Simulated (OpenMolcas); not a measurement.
**F: a chain of runs**

Wanted: a series of 9 runs (ROHF/def2-TZVP, CASSCF(7,4)/def2-TZVP, CASPT2(7,4)/def2-TZVP, CASPT2[IPEA 0](7,4)/def2-TZVP, SC-NEVPT2(7,4)/def2-TZVP, PC-NEVPT2(7,4)/def2-TZVP, MC-PDFT[tPBE](7,4)/def2-TZVP, MC-PDFT[ftPBE](7,4)/def2-TZVP, and more) of F. 

The results are computed with OpenMolcas 26.06.

50 further runs of the same task are left out: 50 set aside as unsound or not needed.

**1. The energy at ROHF/def2-TZVP (run 1)**

step1.input reads:

```
* F Hartree-Fock
&GATEWAY
BASLIB=$CurrDir
COORD
1
angstrom
F        0.000000       0.000000       0.000000
BASIS=def2-TZVP
GROUP=NoSym
&SEWARD
&SCF
UHF
SPIN=2
PRORBITALS=1
&RASSCF
FILEORB=$Project.UnaOrb
SPIN=2
NACTEL=1 0 0
INACTIVE=4
RAS2=1
OUTORBITALS=Canonical
ORBLISTING=NoCore
```

The basis set def2-TZVP is read from a file made from the Basis Set Exchange's data (not shown).

Command:

```sh
$ export MOLCAS_MEM=1860
$ pymolcas step1.input > step1.log
```

Standard output:

```text
--- Start Module: gateway ---
[...]
--- Stop Module: gateway /rc=_RC_ALL_IS_WELL_ ---
[...]
      Basis functions           31
[...]
--- Start Module: scf ---
[...]
       Convergence after   9 Iterations
[...]
::    Total SCF energy                                -99.4117985004
[...]
      Total spin, S                                     0.5018373829
[...]
--- Stop Module: scf /rc=_RC_ALL_IS_WELL_ ---
[...]
--- Start Module: rasscf ---
[...]
      Number of active orbitals                  1
[...]
      Spin quantum number                      0.5
[...]
      Active orbitals                            1
[...]
      Number of CSFs                             1
[...]
      Number of root(s) required                 1
[...]
      Convergence after  6 iterations
[...]
      printout of CI-coefficients larger than  0.05 for root  1
      energy=     -99.407167
      conf/sym  1     Coeff  Weight
             1  u   1.00000 1.00000
      Natural orbitals and occupation numbers for root  1
      sym 1:   1.000000
      ************************************************************************************************************************
      *                                                    Final results                                                     *
[...]
::    RASSCF root number  1 Total energy:    -99.40716747
[...]
      Total electronic charge=    9.000000
      Total            charge=   -0.000000
[...]
      Dipole Moment (debye):
      Origin of the operator (angstrom)=    0.0000    0.0000    0.0000
                   X=  3.3967E-16               Y= -3.2337E-16               Z=  4.7668E-16           Total=  6.6870E-16
      Quadrupole Moment (debye*angstrom):
[...]
--- Stop Module: rasscf /rc=_RC_ALL_IS_WELL_ ---
[...]
```

Wall time 9.3 s (1 thread of Intel Xeon at 2.50GHz (Skylake/Cascade Lake), shared host); peak memory 0.37 GiB.

**2. The F atom: the energy at CASSCF(7,4)/def2-TZVP (run 2)**

step2.input reads:

```
&GATEWAY
 BasLib = $CurrDir
 Coord
 1
 angstrom
 F        0.000000       0.000000       0.000000
 Basis = def2-TZVP
 Group = NoSym

&SEWARD

&RASSCF
 FileOrb = $CurrDir/step1.RasOrb
 Spin = 2
 Nactel = 7 0 0
 Inactive = 1
 Ras2 = 4
 OrbListing = NoCore
```

The basis set def2-TZVP is read from a file made from the Basis Set Exchange's data (not shown).

Run the same way, it converges to -99.40717 Eh (log not shown).

Run 3 isn't shown in full; the table further down has it.

**3. The F atom: the energy at CASPT2[IPEA 0](7,4)/def2-TZVP (run 4)**

step4.inp reads:

```
* F CASPT2
>>> EXPORT MOLCAS_PRINT=2

&GATEWAY
 BasLib = $CurrDir
 Coord
 1
 angstrom
 F        0.000000       0.000000       0.000000
 Basis = def2-TZVP
 Group = NoSym

&SEWARD

&RASSCF
 FileOrb = $CurrDir/step2.RasOrb
 Spin = 2
 Nactel = 7 0 0
 Inactive = 1
 Ras2 = 4
 OrbListing = NoCore

&CASPT2
 IPEA = 0
 Imaginary = 0.1
 Frozen = 1
```

The basis set def2-TZVP is read from a file made from the Basis Set Exchange's data (not shown).

Run the same way, it converges to -99.61522 Eh (log not shown).

Runs 5 to 8 aren't shown in full; the table further down has their settings and results.

**4. The F atom: a single-point energy at MRCI(7,4)/def2-TZVP (run 9)**

step9.inp reads:

```
* F MRCI

&GATEWAY
  BasLib = $CurrDir
  Coord
  1
  angstrom
  F        0.000000       0.000000       0.000000
  Basis = def2-TZVP
  Group = NoSym

&SEWARD

&RASSCF
  FileOrb = $CurrDir/step2.RasOrb
  Spin = 2
  Nactel = 7 0 0
  Inactive = 1
  Ras2 = 4
  OrbListing = NoCore

&MOTRA
  LumOrb
  Frozen = 1

&GUGA
  Electrons = 7
  Spin = 2
  Inactive = 0
  Active = 4
  CIAll = 1

&MRCI
  SDCI
```

The basis set def2-TZVP is read from a file made from the Basis Set Exchange's data (not shown).

Command:

```sh
$ export MOLCAS_MEM=1860
$ pymolcas step9.inp > step9.log
```

Standard output:

```text
--- Start Module: gateway ---
[...]
--- Stop Module: gateway /rc=_RC_ALL_IS_WELL_ ---
[...]
      Basis functions           31
[...]
      Number of active orbitals                  4
[...]
      Spin quantum number                      0.5
[...]
      Active orbitals                            4
[...]
      Number of CSFs                             4
[...]
      Number of root(s) required                 1
[...]
 ###    WARNING: Problems in orbital optimization.                           ###
 ###############################################################################
  Warning: In symmetry  1, orbital p=   2 has diagonal density matrix element D(p,p) close to two. (2 - D(p,p))=  4.440892E-16
[...]
 ###    WARNING: Problems in orbital optimization.                           ###
 ###############################################################################
  Warning: In symmetry  1, orbital p=   2 has diagonal density matrix element D(p,p) close to two. (2 - D(p,p))=  4.440892E-16
[...]
      Convergence after  4 iterations
[...]
      printout of CI-coefficients larger than  0.05 for root  1
      energy=     -99.407167
      conf/sym  1111     Coeff  Weight
             1  222u   1.00000 1.00000
      Natural orbitals and occupation numbers for root  1
      sym 1:   2.000000   2.000000   2.000000   1.000000
      ************************************************************************************************************************
      *                                                    Final results                                                     *
[...]
::    RASSCF root number  1 Total energy:    -99.40716747
[...]
      Dipole Moment (debye):
      Origin of the operator (angstrom)=    0.0000    0.0000    0.0000
                   X=  3.3967E-16               Y= -3.2337E-16               Z=  4.7668E-16           Total=  6.6870E-16
      Quadrupole Moment (debye*angstrom):
[...]
      *** WARNING: Default frozen orbitals is overwritten by user input.
      *** Default values:   1
[...]
--- Start Module: guga ---
[...]
--- Stop Module: guga /rc=_RC_ALL_IS_WELL_ ---
--- Start Module: mrci ---
[...]
       (But an ACPF correction will be computed)
       USE THE DEFAULT ACPF G-VALUE GFAC=  0.28571428571428570
[...]
                      CI ENERGY:   -99.61720432
[...]
                ACPF CORRECTION:    -0.00534869
[...]
      Total electronic charge=    9.000000
      Total            charge=    0.000000
[...]
     ACPF CORRECTION:     -0.00534869
[...]
  CI State   1     Total energy:    -99.61720432     QDav:     -0.00756522     QACPF:     -0.00534869
[...]
--- Stop Module: mrci /rc=_RC_ALL_IS_WELL_ ---
[...]
```

Wall time 7 s (1 thread of Intel Xeon at 2.50GHz (Skylake/Cascade Lake), shared host); peak memory 0.37 GiB.

**5. The series**

```tsv
run	level	active rule	inactive	energy (Eh)	dipole moment (D) of the reference	wall time
1	ROHF/def2-TZVP	–	–	-99.407167	0.00	9.3 s
2	CASSCF(7,4)/def2-TZVP	full valence	1	-99.407167	0.00	9.1 s
3	CASPT2(7,4)/def2-TZVP	full valence	1	-99.612812	0.00	8.7 s
4	CASPT2[IPEA 0](7,4)/def2-TZVP	full valence	1	-99.615223	0.00	7.9 s
5	SC-NEVPT2(7,4)/def2-TZVP	full valence	1	-99.589716	0.00	7.6 s
6	PC-NEVPT2(7,4)/def2-TZVP	full valence	1	-99.590086	0.00	6.9 s
7	MC-PDFT[tPBE](7,4)/def2-TZVP	full valence	1	-99.653978	0.00	7.5 s
8	MC-PDFT[ftPBE](7,4)/def2-TZVP	full valence	1	-99.684855	0.00	7.5 s
9	MRCI(7,4)/def2-TZVP	full valence	1	-99.617204	0.00	7 s
```

**6. Summary of results**

| quantity | value |
| --- | --- |
| F atom, run 9: total energy | -99.61720 Eh |
| F atom, run 9: dipole moment (CASSCF density) | 0.00 D |

In words: Below the ROHF energy at the same shape and in the same basis (def2-TZVP): CASSCF(7,4) +0.0 mEh; CASPT2(7,4) -205.6 mEh; CASPT2[IPEA 0](7,4) -208.1 mEh; SC-NEVPT2(7,4) -182.5 mEh; PC-NEVPT2(7,4) -182.9 mEh; MRCI(7,4) -210.0 mEh. Active-space methods hold only the correlation inside their space unless a perturbation or CI step follows. All runs together took 72 s, the longest 9.3 s.
